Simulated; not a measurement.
# InTe4W: a trial structure relaxed, part 2 of 4

Where does this trial cell of InTe4W go when cell and atoms are let free?

DFT PBE, scalar-relativistic, plane waves, PAW. Earlier steps stand in the parts before.

## 3. Coarse relaxation

Edit input.yaml of step 2 so:

```diff
@@ -25 +25,6 @@
   eigenvalues: true
+relax:
+  adjacent_minimum: "off"
+  f_tol: 0.04
+  max_steps: 70
+  cell: { stress_tol: 0.4 }
```

Started as:

```bash
> dft run input.yaml --threads 1 --pin off --max-ram 2560MiB --backend cpu --events-out ev --progress --plain --runs-dir out
```

What it wrote:

```text
Warning: RAYON_NUM_THREADS=1 ignored (pool sized by the plan → 1); use --threads N
Engine: dft, x86_64-unknown-linux-gnu
Pseudopotentials: kind: paw
Pseudopotential: In, paw, valence charge 13, recommended cutoff 420 eV (normal), In.paw
Pseudopotential: Te, paw, valence charge 16, recommended cutoff 420 eV (normal), Te.paw
Pseudopotential: W, paw, valence charge 14, recommended cutoff 420 eV (normal), W.paw
Functional definition: PBE
  parameter kappa = 0.804
  parameter beta = 0.06672455060314922
  exchange = pbe_x(kappa = kappa, mu = beta*pi^2/3)
  correlation = pbe_c(beta = beta)
Crystal: 6 atoms, lattice volume = 187.347 Å³
Basis set: ecut = 420 eV, 3641 PW (Γ), exchange–correlation on 90×90×72 points (8 copies of the dense FFT grid, shifted against one another)
Bands: 55, of which v1, the nominal top of the filled ones, is band 46 counted from 1 (45 counted from 0)
Symmetry: 12 space group operations
Space group: P-6m2 (ITA 187), of the structure as read, at distance tolerance 5.7e-5 Å
k-points: 9 of 36 (time reversal used)
Non-local potential: In, projectors of the file, l = 0: 2, l = 1: 2, l = 2: 2, l = 3: 2
Non-local potential: Te, projectors of the file, l = 0: 2, l = 1: 2, l = 2: 2, l = 3: 2
Non-local potential: W, projectors of the file, l = 0: 3, l = 1: 2, l = 2: 2, l = 3: 1
PAW form: soft (Blöchl's): semilocal exchange-correlation on the pseudo side does not see the compensation charge
PAW one-centre angular grid: In, 590 points (default); XC on 64 Gauss nodes
PAW one-centre angular grid: Te, 590 points (default); XC on 64 Gauss nodes
PAW one-centre angular grid: W, 590 points (default); XC on 64 Gauss nodes
Initial density: superposition of atomic densities (neutral atoms: chi_scale 0, normalization atom), corrected by the library's trained network
Initial wavefunctions: pseudopotential atomic-orbital guess
Functional: x = pbe(κ = 0.804, μ = 0.2195149727645171), c = pbe(β = 0.06672455060314922)
SCF iter   1: F=—  HF=-43897.134019 eV  |F-HF|=—  |Δ(HF+E_count)|=         —  Δρ=6.85e-3  dr2=2.24e-1  ethr=1.77e-3  ⟨swp⟩=7.9  Hψ=2023  notcnv=0
preconditioner: auto → LDOS  [metal: Δε(μ)=0.031 eV  Ē_g=8.903 eV  σ=0.100 eV  W_gap=0.17  n_scr=44 (ndim 8)  ℏωp=17.8 eV  f_vac=0.024  D(μ)=11.22/eV (n_scr^D=118)  β→1.0]
SCF iter   2: F=—  HF=-43897.118729 eV  |F-HF|=—  |Δ(HF+E_count)|=   1.53e-2  Δρ=2.38e-3  dr2=3.23e-2  ethr=2.46e-4  ⟨swp⟩=1.0  Hψ=576  notcnv=0
SCF iter   3: F=—  HF=-43897.117449 eV  |F-HF|=—  |Δ(HF+E_count)|=   1.28e-3  Δρ=1.64e-3  dr2=6.50e-3  ethr=3.55e-5  ⟨swp⟩=2.9  Hψ=925  notcnv=0
SCF iter   4: F=—  HF=-43897.115810 eV  |F-HF|=—  |Δ(HF+E_count)|=   1.64e-3  Δρ=3.97e-4  dr2=5.30e-4  ethr=7.14e-6  ⟨swp⟩=2.0  Hψ=846  notcnv=0
SCF iter   5: F=—  HF=-43897.115744 eV  |F-HF|=—  |Δ(HF+E_count)|=   6.56e-5  Δρ=8.24e-5  dr2=2.68e-5  ethr=5.82e-7  ⟨swp⟩=2.0  Hψ=837  notcnv=0
SCF iter   6: F=—  HF=-43897.115714 eV  |F-HF|=—  |Δ(HF+E_count)|=   2.96e-5  Δρ=3.49e-5  dr2=4.67e-6  ethr=2.95e-8  ⟨swp⟩=2.0  Hψ=589  notcnv=0
SCF iter   7: F=—  HF=-43897.115714 eV  |F-HF|=—  |Δ(HF+E_count)|=   2.90e-7  Δρ=2.07e-5  dr2=1.36e-6  ethr=5.13e-9  ⟨swp⟩=2.7  Hψ=809  notcnv=0
SCF iter   8: F=—  HF=-43897.115714 eV  |F-HF|=—  |Δ(HF+E_count)|=   1.82e-7  Δρ=6.71e-6  dr2=2.43e-7  ethr=1.49e-9  ⟨swp⟩=2.0  Hψ=578  notcnv=0
SCF iter   9: F=-43897.115714 eV  HF=-43897.115714 eV  |F-HF|=1.88e-9  |Δ(HF+E_count)|=   2.90e-9  Δρ=1.93e-6  dr2=9.97e-9  ethr=1.10e-10  ⟨swp⟩=9.1  Hψ=1873  notcnv=0
SCF 1 converged in 9 iterations: F = -43897.115714 eV  dr2 = 9.97e-9
relax step   1: F+E_penalty+E_count = -43897.11571386 eV  Δ(F+E_penalty+E_count) = +0.000e0 eV  max|allowed force component| = 2.022e0 eV/Å  Δτ_max = 0.0000 Å  P = -3.337 GPa  Ω = 187.347 Å³  (9 SCF iters, dr2 threshold 1.00e-7 eV, accepted)
Crystal: 6 atoms, lattice volume = 178.493 Å³
Basis set: ecut = 420 eV, 3509 PW (Γ), exchange–correlation on 90×90×72 points (8 copies of the dense FFT grid, shifted against one another)
Initial density: handed on by an earlier stage of this run
Initial wavefunctions: those handed on with the density
iter 1 solved again at ethr=9.09e-4 eV; its pass at ethr=3.10e-3 eV (dr2=8.28e-1 eV) is discarded
SCF iter   1: F=—  HF=-43897.859558 eV  |F-HF|=—  |Δ(HF+E_count)|=         —  Δρ=1.21e-2  dr2=8.18e-1  ethr=9.09e-4  ⟨swp⟩=1.0  Hψ=2730  notcnv=0
preconditioner: auto → LDOS  [metal: Δε(μ)=0.068 eV  Ē_g=9.166 eV  σ=0.100 eV  W_gap=0.36  n_scr=44 (ndim 8)  ℏωp=18.2 eV  f_vac=0.024  D(μ)=7.70/eV (n_scr^D=58)  β→1.0]
SCF iter   2: F=—  HF=-43897.791242 eV  |F-HF|=—  |Δ(HF+E_count)|=   6.83e-2  Δρ=2.87e-3  dr2=3.50e-2  ethr=8.99e-4  ⟨swp⟩=2.1  Hψ=568  notcnv=0
SCF iter   3: F=—  HF=-43897.792197 eV  |F-HF|=—  |Δ(HF+E_count)|=   9.55e-4  Δρ=2.28e-3  dr2=1.52e-2  ethr=3.85e-5  ⟨swp⟩=2.0  Hψ=939  notcnv=0
SCF iter   4: F=—  HF=-43897.788967 eV  |F-HF|=—  |Δ(HF+E_count)|=   3.23e-3  Δρ=6.58e-4  dr2=2.62e-3  ethr=1.67e-5  ⟨swp⟩=2.0  Hψ=864  notcnv=0
SCF iter   5: F=—  HF=-43897.788662 eV  |F-HF|=—  |Δ(HF+E_count)|=   3.04e-4  Δρ=1.94e-4  dr2=1.44e-4  ethr=2.88e-6  ⟨swp⟩=2.2  Hψ=657  notcnv=0
SCF iter   6: F=—  HF=-43897.788620 eV  |F-HF|=—  |Δ(HF+E_count)|=   4.24e-5  Δρ=7.79e-5  dr2=2.32e-5  ethr=1.58e-7  ⟨swp⟩=2.0  Hψ=678  notcnv=0
SCF iter   7: F=—  HF=-43897.788617 eV  |F-HF|=—  |Δ(HF+E_count)|=   3.13e-6  Δρ=1.72e-5  dr2=9.35e-7  ethr=2.55e-8  ⟨swp⟩=2.0  Hψ=659  notcnv=0
SCF iter   8: F=-43897.788617 eV  HF=-43897.788617 eV  |F-HF|=3.35e-9  |Δ(HF+E_count)|=   5.21e-8  Δρ=4.94e-6  dr2=4.20e-8  ethr=6.59e-10  ⟨swp⟩=7.4  Hψ=2000  notcnv=0
SCF 2 converged in 8 iterations: F = -43897.788617 eV  dr2 = 4.20e-8
relax step   2: F+E_penalty+E_count = -43897.78861681 eV  Δ(F+E_penalty+E_count) = -6.729e-1 eV  max|allowed force component| = 6.524e-1 eV/Å  Δτ_max = 0.1950 Å  P = -0.265 GPa  Ω = 178.493 Å³  energy of the carried Pulay correction = +1.649e-3 eV  (8 SCF iters, dr2 threshold 6.00e-7 eV, accepted)
Crystal: 6 atoms, lattice volume = 176.257 Å³
Basis set: ecut = 420 eV, 3435 PW (Γ), exchange–correlation on 90×90×72 points (8 copies of the dense FFT grid, shifted against one another)
iter 1 solved again at ethr=2.54e-4 eV; its pass at ethr=3.10e-3 eV (dr2=2.31e-1 eV) is discarded
SCF iter   1: F=—  HF=-43898.076948 eV  |F-HF|=—  |Δ(HF+E_count)|=         —  Δρ=7.22e-3  dr2=2.35e-1  ethr=2.54e-4  ⟨swp⟩=1.0  Hψ=2797  notcnv=0
preconditioner: auto → LDOS  [metal: Δε(μ)=0.037 eV  Ē_g=9.325 eV  σ=0.100 eV  W_gap=0.20  n_scr=44 (ndim 8)  ℏωp=18.3 eV  f_vac=0.019  D(μ)=7.30/eV (n_scr^D=58)  β→1.0]
SCF iter   2: F=—  HF=-43898.065784 eV  |F-HF|=—  |Δ(HF+E_count)|=   1.12e-2  Δρ=6.02e-3  dr2=7.73e-2  ethr=2.54e-4  ⟨swp⟩=2.2  Hψ=988  notcnv=0
SCF iter   3: F=—  HF=-43898.048836 eV  |F-HF|=—  |Δ(HF+E_count)|=   1.69e-2  Δρ=1.40e-3  dr2=1.08e-2  ethr=8.50e-5  ⟨swp⟩=2.0  Hψ=988  notcnv=0
SCF iter   4: F=—  HF=-43898.048081 eV  |F-HF|=—  |Δ(HF+E_count)|=   7.55e-4  Δρ=5.48e-4  dr2=1.55e-3  ethr=1.18e-5  ⟨swp⟩=1.0  Hψ=512  notcnv=0
SCF iter   5: F=—  HF=-43898.047979 eV  |F-HF|=—  |Δ(HF+E_count)|=   1.02e-4  Δρ=1.72e-4  dr2=1.41e-4  ethr=1.71e-6  ⟨swp⟩=1.4  Hψ=492  notcnv=0
SCF iter   6: F=—  HF=-43898.047958 eV  |F-HF|=—  |Δ(HF+E_count)|=   2.14e-5  Δρ=5.44e-5  dr2=1.13e-5  ethr=1.55e-7  ⟨swp⟩=2.7  Hψ=809  notcnv=0
SCF iter   7: F=—  HF=-43898.047957 eV  |F-HF|=—  |Δ(HF+E_count)|=   4.70e-7  Δρ=1.48e-5  dr2=8.63e-7  ethr=1.24e-8  ⟨swp⟩=2.1  Hψ=604  notcnv=0
SCF iter   8: F=-43898.047957 eV  HF=-43898.047957 eV  |F-HF|=2.80e-8  |Δ(HF+E_count)|=   1.24e-8  Δρ=4.26e-6  dr2=5.59e-8  ethr=6.59e-10  ⟨swp⟩=7.8  Hψ=1937  notcnv=0
SCF 3 converged in 8 iterations: F = -43898.047957 eV  dr2 = 5.59e-8
relax step   3: F+E_penalty+E_count = -43898.04795726 eV  Δ(F+E_penalty+E_count) = -2.593e-1 eV  max|allowed force component| = 8.071e-2 eV/Å  Δτ_max = 0.0134 Å  P = +1.272 GPa  Ω = 176.257 Å³  energy of the carried Pulay correction = +2.087e-3 eV  (8 SCF iters, dr2 threshold 6.00e-7 eV, accepted)
[... from here on, the SCF cycles and remarks between the steps are left out ...]
relax step   4: F+E_penalty+E_count = -43898.22553352 eV  Δ(F+E_penalty+E_count) = -1.776e-1 eV  max|allowed force component| = 3.348e-2 eV/Å  Δτ_max = 0.0349 Å  P = +1.559 GPa  Ω = 180.987 Å³  energy of the carried Pulay correction = +1.171e-3 eV  (7 SCF iters, dr2 threshold 6.00e-7 eV, accepted)
relax step   5: F+E_penalty+E_count = -43898.78588251 eV  Δ(F+E_penalty+E_count) = -5.603e-1 eV  max|allowed force component| = 6.571e-1 eV/Å  Δτ_max = 0.0433 Å  P = +1.322 GPa  Ω = 188.807 Å³  energy of the carried Pulay correction = -2.596e-4 eV  (8 SCF iters, dr2 threshold 6.00e-7 eV, accepted)
relax step   6: F+E_penalty+E_count = -43899.36207625 eV  Δ(F+E_penalty+E_count) = -5.762e-1 eV  max|allowed force component| = 7.433e-1 eV/Å  Δτ_max = 0.0048 Å  P = +1.935 GPa  Ω = 190.006 Å³  energy of the carried Pulay correction = -4.702e-4 eV  (8 SCF iters, dr2 threshold 6.00e-7 eV, accepted)
relax step   7: F+E_penalty+E_count = -43899.86052642 eV  Δ(F+E_penalty+E_count) = -4.985e-1 eV  max|allowed force component| = 5.691e-1 eV/Å  Δτ_max = 0.0768 Å  P = -0.090 GPa  Ω = 194.936 Å³  energy of the carried Pulay correction = -1.313e-3 eV  (7 SCF iters, dr2 threshold 6.00e-7 eV, accepted)
relax step   8: F+E_penalty+E_count = -43899.90283767 eV  Δ(F+E_penalty+E_count) = -4.231e-2 eV  max|allowed force component| = 3.238e-2 eV/Å  Δτ_max = 0.0414 Å  P = +1.969 GPa  Ω = 192.735 Å³  energy of the carried Pulay correction = -9.414e-4 eV  (7 SCF iters, dr2 threshold 6.00e-7 eV, accepted)
relax step   9: F+E_penalty+E_count = -43899.95516588 eV  Δ(F+E_penalty+E_count) = -5.233e-2 eV  max|allowed force component| = 5.245e-3 eV/Å  Δτ_max = 0.0148 Å  P = -0.608 GPa  Ω = 200.486 Å³  energy of the carried Pulay correction = -2.221e-3 eV  (7 SCF iters, dr2 threshold 6.00e-7 eV, accepted)
relax step  10: F+E_penalty+E_count = -43899.97660202 eV  Δ(F+E_penalty+E_count) = -2.144e-2 eV  max|allowed force component| = 1.889e-1 eV/Å  Δτ_max = 0.0027 Å  P = -0.115 GPa  Ω = 198.713 Å³  energy of the carried Pulay correction = -1.936e-3 eV  (6 SCF iters, dr2 threshold 6.00e-7 eV, accepted)
relax step  11: F+E_penalty+E_count = -43899.97863723 eV  Δ(F+E_penalty+E_count) = -2.035e-3 eV  max|allowed force component| = 9.084e-2 eV/Å  Δτ_max = 0.0205 Å  P = +0.034 GPa  Ω = 196.858 Å³  energy of the carried Pulay correction = -1.633e-3 eV  (6 SCF iters, dr2 threshold 6.00e-7 eV, accepted)
relax step  12: F+E_penalty+E_count = -43899.98163205 eV  Δ(F+E_penalty+E_count) = -2.995e-3 eV  max|allowed force component| = 1.806e-2 eV/Å  Δτ_max = 0.0084 Å  P = -0.007 GPa  Ω = 197.583 Å³  energy of the carried Pulay correction = -1.752e-3 eV  (5 SCF iters, dr2 threshold 5.16e-7 eV, accepted)
relax step  13: F+E_penalty+E_count = -43900.13671715 eV  Δ(F+E_penalty+E_count) = -1.551e-1 eV  max|allowed force component| = 1.593e-2 eV/Å  Δτ_max = 0.0000 Å  P = +1.395 GPa  Ω = 197.583 Å³  stress off target by 1.99e0 GPa  SCF on the basis re-selected at this cell (its energy is not comparable with the rows above)  (7 SCF iters)
relax step  14: F+E_penalty+E_count = -43900.24092683 eV  Δ(F+E_penalty+E_count) = -1.042e-1 eV  max|allowed force component| = 6.224e-2 eV/Å  Δτ_max = 0.0262 Å  P = +1.210 GPa  Ω = 203.272 Å³  energy of the carried Pulay correction = -9.581e-4 eV  (6 SCF iters, dr2 threshold 6.00e-7 eV, accepted)
relax step  15: F+E_penalty+E_count = -43900.41972390 eV  Δ(F+E_penalty+E_count) = -1.788e-1 eV  max|allowed force component| = 9.557e-2 eV/Å  Δτ_max = 0.0331 Å  P = +0.748 GPa  Ω = 212.431 Å³  energy of the carried Pulay correction = -2.411e-3 eV  (8 SCF iters, dr2 threshold 6.00e-7 eV, accepted)
relax step  16: F+E_penalty+E_count = -43900.48584703 eV  Δ(F+E_penalty+E_count) = -6.612e-2 eV  max|allowed force component| = 1.597e-1 eV/Å  Δτ_max = 0.0244 Å  P = +1.745 GPa  Ω = 217.526 Å³  energy of the carried Pulay correction = -3.179e-3 eV  (7 SCF iters, dr2 threshold 6.00e-7 eV, accepted)
relax step  17: F+E_penalty+E_count = -43900.54282660 eV  Δ(F+E_penalty+E_count) = -5.698e-2 eV  max|allowed force component| = 1.762e-3 eV/Å  Δτ_max = 0.0051 Å  P = -0.329 GPa  Ω = 225.187 Å³  energy of the carried Pulay correction = -4.265e-3 eV  (8 SCF iters, dr2 threshold 6.00e-7 eV, accepted)
relax step  18: F+E_penalty+E_count = -43900.54573035 eV  Δ(F+E_penalty+E_count) = -2.904e-3 eV  max|allowed force component| = 2.729e-2 eV/Å  Δτ_max = 0.0041 Å  P = -0.066 GPa  Ω = 223.689 Å³  energy of the carried Pulay correction = -4.057e-3 eV  (6 SCF iters, dr2 threshold 6.00e-7 eV, accepted)
Basis set: ecut = 420 eV, 4397 PW (Γ), exchange–correlation on 120×120×48 points (8 copies of the dense FFT grid, shifted against one another)
iter 1 solved again at ethr=4.16e-7 eV; its pass at ethr=3.10e-3 eV (dr2=3.79e-4 eV) is discarded
SCF iter   1: F=—  HF=-43900.544716 eV  |F-HF|=—  |Δ(HF+E_count)|=         —  Δρ=3.66e-4  dr2=1.16e-5  ethr=4.16e-7  ⟨swp⟩=4.0  Hψ=3255  notcnv=0
preconditioner: auto → LDOS  [metal: Δε(μ)=0.055 eV  Ē_g=9.415 eV  σ=0.100 eV  W_gap=0.28  n_scr=44 (ndim 8)  ℏωp=16.3 eV  f_vac=0.166  D(μ)=6.62/eV (n_scr^D=44)  β→1.0]
SCF iter   2: F=—  HF=-43900.552718 eV  |F-HF|=—  |Δ(HF+E_count)|=   8.00e-3  Δρ=1.67e-5  dr2=1.73e-6  ethr=1.28e-8  ⟨swp⟩=3.1  Hψ=908  notcnv=0
SCF iter   3: F=—  HF=-43900.552791 eV  |F-HF|=—  |Δ(HF+E_count)|=   7.25e-5  Δρ=1.04e-5  dr2=3.74e-7  ethr=1.90e-9  ⟨swp⟩=2.0  Hψ=869  notcnv=0
SCF iter   4: F=—  HF=-43900.552791 eV  |F-HF|=—  |Δ(HF+E_count)|=   1.46e-7  Δρ=6.43e-6  dr2=1.85e-7  ethr=4.11e-10  ⟨swp⟩=2.0  Hψ=869  notcnv=0
SCF iter   5: F=—  HF=-43900.552791 eV  |F-HF|=—  |Δ(HF+E_count)|=   1.28e-8  Δρ=1.47e-6  dr2=1.01e-8  ethr=2.03e-10  ⟨swp⟩=2.0  Hψ=869  notcnv=0
SCF iter   6: F=-43900.552791 eV  HF=-43900.552791 eV  |F-HF|=1.26e-9  |Δ(HF+E_count)|=  8.08e-10  Δρ=5.17e-7  dr2=1.13e-9  ethr=4.22e-12  ⟨swp⟩=6.7  Hψ=1810  notcnv=0
SCF 19 converged in 6 iterations: F = -43900.552791 eV  dr2 = 1.13e-9
relax step  19: F+E_penalty+E_count = -43900.55279088 eV  Δ(F+E_penalty+E_count) = -7.061e-3 eV  max|allowed force component| = 2.790e-2 eV/Å  Δτ_max = 0.0000 Å  P = -0.010 GPa  Ω = 223.689 Å³  stress off target by 7.45e-2 GPa  SCF on the basis re-selected at this cell (its energy is not comparable with the rows above)  (6 SCF iters)
basis re-selected at this cell: Δ(F+E_penalty+E_count) = -7.061e-3 eV, ΔP = +0.056 GPa vs the last step (what re-selecting the basis moved, of the pressure what is left beyond the Pulay correction that the steps carried, after the strain that the cell walked since its last selection, with what the two solves' SCF thresholds leave and, on support functions, any second-order correction that the steps lacked; it is no measure of the basis error at this ecutwfc). The dense FFT grid was sized anew with the basis: this SCF ran on 60×60×24 points, the steps before it on 54×54×25, so part of this shift can come from that change (see relax.cell in the input reference). This SCF's stress stands 7.45e-2 GPa from its target on what of the cell is left free (relax.cell.stress_tol is 4.00e-1 GPa) and its largest allowed force component is 2.79e-2 eV/Å (relax.f_tol is 4.00e-2 eV/Å): within both
SCF converged after 6 iterations
Free energy (F): -43900.552791 eV
Harris-Foulkes:  -43900.552791 eV  (|F-HF|=1.26e-9)
Internal energy: -43900.519622 eV  (E = F + TS)
E sigma→0 (E₀):  -43900.536207 eV
Entropy (-TS):   -0.033168 eV (-5.528 meV/atom)
Fermi energy:    7.123543 eV
--- Per-component energies (eV) ---
  E_band       = -1492.642412
  E_kinetic    = 1408.347799
  E_local      = -10105.370669  (includes V_loc(G=0)·N_el)
  E_nonlocal   = -872.656606
  E_hartree    = 5383.952509
  E_xc         = -976.754931
  E_vxc        = -750.382149  (∫ρ·V_xc dr)
  E_paw        = -31362.101021  (= ΣΔE_a)
  E_vpaw       = -1940.486429  (= ΣTr[D̂ρ^β])
  E_aug_tail   = -0.000727  (compensation charges beyond the density's cutoff)
  E_ewald      = -7375.935976
  E_smearing   = -0.033168  (= −TS)
  E_closure    = 0.000000  (closes the sum)
  Σ components = -43900.552791   (vs F -43900.552791, Δ=0.00e0)
--- Forces (eV/Å), atoms counted from 1 ---
  atom   1  In    -0.00000000     0.00000000     0.00000000
  atom   2  Te    -0.00000000    -0.00000000     0.00000000
  atom   3  Te     0.02416350     0.01395080     0.00000000
  atom   4  Te    -0.02416350     0.01395080    -0.00000000
  atom   5  Te    -0.00000000    -0.02790161    -0.00000000
  atom   6  W      0.00000000    -0.00000000    -0.00000000
  max |Σ_I F_I| component: 5.78e-18 eV/Å
--- Stress (GPa, compression-positive) ---
        0.022688      -0.000000       0.000000
       -0.000000       0.022688      -0.000000
        0.000000      -0.000000      -0.074461
  P = ⅓ Tr σ = -0.0097 GPa (-0.097 kbar)
--- Band table (eV; the first three rows and the last of 9) ---
  k-point 0: bands = ["-66.8978", "-31.2479", "-31.2479", "-31.0171", "-29.6254", "-29.6216", "-29.6216", "-29.6097", "-29.6097", "-29.5751", "-29.5268", "-29.5268", "-29.5262", "-29.4900", "-29.4900", "-29.4856", "-29.4833", "-29.4712", "-29.4712", "-29.1840", "-29.1806", "-29.1806", "-29.1718", "-29.1718", "-7.8973", "-7.8973", "-7.8516", "-7.7048", "-7.7048", "-5.5105", "-4.2468", "-4.2468", "-3.5541", "1.5731", "2.4392", "3.1211", "3.1211", "3.9837", "3.9837", "5.9134", "5.9134", "5.9134", "6.1260", "7.6607", "7.6607", "7.8635", "7.8635", "7.9401", "9.1554", "9.1554", "9.8952", "10.8602", "10.8602", "11.5193", "12.3832"]
  k-point 1: bands = ["-66.8960", "-31.2493", "-31.2493", "-31.0744", "-29.6102", "-29.6059", "-29.6059", "-29.5996", "-29.5996", "-29.5954", "-29.5308", "-29.5308", "-29.5306", "-29.4898", "-29.4898", "-29.4852", "-29.4739", "-29.4739", "-29.4710", "-29.1802", "-29.1802", "-29.1761", "-29.1761", "-29.1674", "-7.8919", "-7.8919", "-7.7543", "-7.7543", "-7.7172", "-4.7574", "-3.7628", "-3.7628", "-2.9680", "2.3847", "2.9773", "3.0301", "3.0301", "3.9399", "4.6299", "4.6299", "4.8524", "4.8524", "6.4784", "6.4797", "6.5843", "6.5843", "8.0972", "8.4229", "8.4229", "9.2651", "9.2651", "10.0582", "10.5940", "10.5940", "12.2850"]
  k-point 2: bands = ["-66.8942", "-31.2509", "-31.2509", "-31.1314", "-29.6195", "-29.5907", "-29.5907", "-29.5883", "-29.5883", "-29.5876", "-29.5350", "-29.5345", "-29.5345", "-29.4900", "-29.4900", "-29.4849", "-29.4770", "-29.4770", "-29.4619", "-29.1803", "-29.1803", "-29.1798", "-29.1798", "-29.1509", "-7.8865", "-7.8865", "-7.8031", "-7.8031", "-7.5818", "-3.4211", "-3.1089", "-3.1089", "-2.5010", "1.6785", "2.3697", "2.3697", "2.5531", "3.7326", "3.7326", "4.1768", "6.1736", "6.3603", "6.3603", "6.3684", "6.3684", "6.5017", "7.2415", "7.3262", "7.3262", "9.1523", "9.9967", "9.9967", "10.3554", "10.3730", "10.3730"]
  k-point 8: bands = ["-66.8942", "-31.2509", "-31.2509", "-31.1314", "-29.6197", "-29.5907", "-29.5906", "-29.5883", "-29.5881", "-29.5877", "-29.5350", "-29.5345", "-29.5345", "-29.4900", "-29.4899", "-29.4849", "-29.4770", "-29.4768", "-29.4621", "-29.1803", "-29.1803", "-29.1798", "-29.1798", "-29.1509", "-7.8865", "-7.8865", "-7.8031", "-7.8031", "-7.5818", "-3.3543", "-3.1861", "-3.1108", "-2.4929", "1.3957", "2.3618", "2.5226", "2.8327", "3.8141", "4.1147", "4.3021", "5.1304", "5.7480", "6.1038", "6.2804", "6.7993", "6.9598", "7.0068", "7.1258", "7.7627", "9.3368", "9.8689", "10.0817", "10.8176", "11.0090", "11.7775"]
--- Relaxed structure (17 steps of the walk, 17 accepted, 2 SCFs on fresh bases) ---
  F+E_penalty+E_count = -43900.55279088 eV   max|allowed force component| = 2.790e-2 eV/Å   (the final SCF, on the basis selected at the relaxed cell)
  cell:  # Å, volume = 223.6890 Å³
    - [8.757763198662046, -3.849436443206351e-9, 6.01239603869339e-19]
    - [-4.3788815959973135, 7.584445412294513, -3.0061980170580426e-19]
    - [4.59142230072256e-19, -1.237935851786675e-33, 3.3676548802510475]
  atoms:
    - { symbol: In, position: [0.6666666666666666, 0.3333333333333333, 1.3361138989186449e-33] }
    - { symbol: Te, position: [0.33333333333333337, 0.6666666666666667, -3.4835886464062512e-34] }
    - { symbol: Te, position: [0.7161551133220527, 0.8580775566610266, 0.5] }
    - { symbol: Te, position: [0.14192244333897353, 0.8580775566610264, 0.5] }
    - { symbol: Te, position: [0.1419224433389736, 0.2838448866779472, 0.5] }
    - { symbol: W, position: [2.075781388235016e-19, -2.1603885543136516e-19, -4.493033312542168e-34] }
```

Run time: 7.4 min. Hardware: 1 thread of Intel Xeon at 2.50GHz (Skylake/Cascade Lake), shared host; peak memory 0.53 GiB.

The steps of the relaxation:

```
step  E - E(step 1) (eV/cell)  largest force component (eV/Å)  pressure (GPa)  volume (Å³)
   1                   0.0000                          2.0220           -3.34       187.35
   2                  -0.6729                          0.6524           -0.26       178.49
   3                  -0.9322                          0.0807            1.27       176.26
   4                  -1.1098                          0.0335            1.56       180.99
   5                  -1.6702                          0.6571            1.32       188.81
   6                  -2.2464                          0.7433            1.93       190.01
   7                  -2.7448                          0.5691           -0.09       194.94
   8                  -2.7871                          0.0324            1.97       192.74
   9                  -2.8395                          0.0052           -0.61       200.49
  10                  -2.8609                          0.1889           -0.12       198.71
  11                  -2.8629                          0.0908            0.03       196.86
  12                  -2.8659                          0.0181           -0.01       197.58
  13                  -3.0210                          0.0159            1.39       197.58
  14                  -3.1252                          0.0622            1.21       203.27
  15                  -3.3040                          0.0956            0.75       212.43
  16                  -3.3701                          0.1597            1.74       217.53
  17                  -3.4271                          0.0018           -0.33       225.19
  18                  -3.4300                          0.0273           -0.07       223.69
  19                  -3.4371                          0.0279           -0.01       223.69
```

Step 1 is the start. Steps 13, 19 each repeat the geometry before them on a plane-wave basis chosen anew, so the energy can jump there without any move.

|  | before | after | change |
| --- | --- | --- | --- |
| a (Å) | 6.568 | 8.758 | +33.3 % |
| b (Å) | 6.568 | 8.758 | +33.3 % |
| c (Å) | 5.015 | 3.368 | -32.9 % |
| volume (Å³/atom) | 31.22 | 37.28 | +19.4 % |
| shortest distance (Å) | 3.130 | 2.733 | -12.7 % |
| space group (0.01 Å) | P-6m2 | P-6m2 | same |

The run keeps the 12 symmetry operations of the start, so it could not have lowered the symmetry.

(Part 2 of 4 ends here.)
